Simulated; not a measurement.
# TeP2: the cost of one run

Computed with an electronic-structure code (DFT PBE, scalar-relativistic, plane waves, PAW, unless a step's input says otherwise).

### 1 The structure to begin with

It takes space group C2/m (No. 12, monoclinic). Conventional cell: a = 6.825 Å, b = 5.265 Å, c = 4.175 Å, α = 90.00°, β = 107.21°, γ = 90.00°. Te (site symmetry 2/m) is surrounded by 8 P at 3.03 to 3.05 Å. P (site symmetry m) has 4 P at 2.90 to 3.04 Å and 4 Te at 3.03 to 3.05 Å as nearest neighbours.

Cell or atoms stand a little off a more symmetric structure (R-3m at a tolerance of 0.3 Å), so results at this geometry aren't those of that ideal crystal.

Coordinates:

```cif
data_structure
_symmetry_space_group_name_H-M 'C2/m'
_symmetry_Int_Tables_number 12
_cell_length_a 6.8253
_cell_length_b 5.2650
_cell_length_c 4.1755
_cell_angle_alpha 90.000
_cell_angle_beta 107.211
_cell_angle_gamma 90.000
_cell_volume 143.33
loop_
_atom_site_label
_atom_site_type_symbol
_atom_site_symmetry_multiplicity
_atom_site_Wyckoff_symbol
_atom_site_fract_x
_atom_site_fract_y
_atom_site_fract_z
_atom_site_occupancy
Te1 Te 2 a 0.00000 0.00000 0.00000 1
P1 P 4 i 0.33854 0.00000 0.65990 1
```

Recipe of the guess: species swapped into a database cell of SmHg2 (C2/m, No. 12), with Te on the Sm sites and P on the Hg sites. Its size is a rough estimate.

### 2 The guess as it stands, on a coarse mesh

input.yaml reads:

```yaml
crystal:
  lattice:
    - [3.41266933, -2.63247532, 0.0]
    - [3.41266933, 2.63247532, 0.0]
    - [-1.23550156, 0.0, 3.98848669]
  atoms:
    - { symbol: Te, position: [0.0, 0.0, 0.0] }
    - { symbol: P, position: [0.33854154, 0.33854154, 0.65990204] }
    - { symbol: P, position: [0.66145846, 0.66145846, 0.34009796] }
basis:
  ecutwfc: 420
kpoints:
  mp_grid: { grid: [4, 4, 4] }
hamiltonian:
  xc: pbe
scf:
  occupations: { method: gaussian, width: 0.1 }
  lower_state_search: "off"
output:
  forces: true
  stress: true
  eigenvalues: true
```

The run is started by

```sh
$ dft run input.yaml --threads 1 --pin off --max-ram 2560MiB --backend cpu --events-out ev --progress --plain --runs-dir out
```

**Question.** How long does this run take on 1 thread of Arm Neoverse V2, shared host, and how much memory does it need?

About 1.6 s, with a peak of 0.32 GiB.
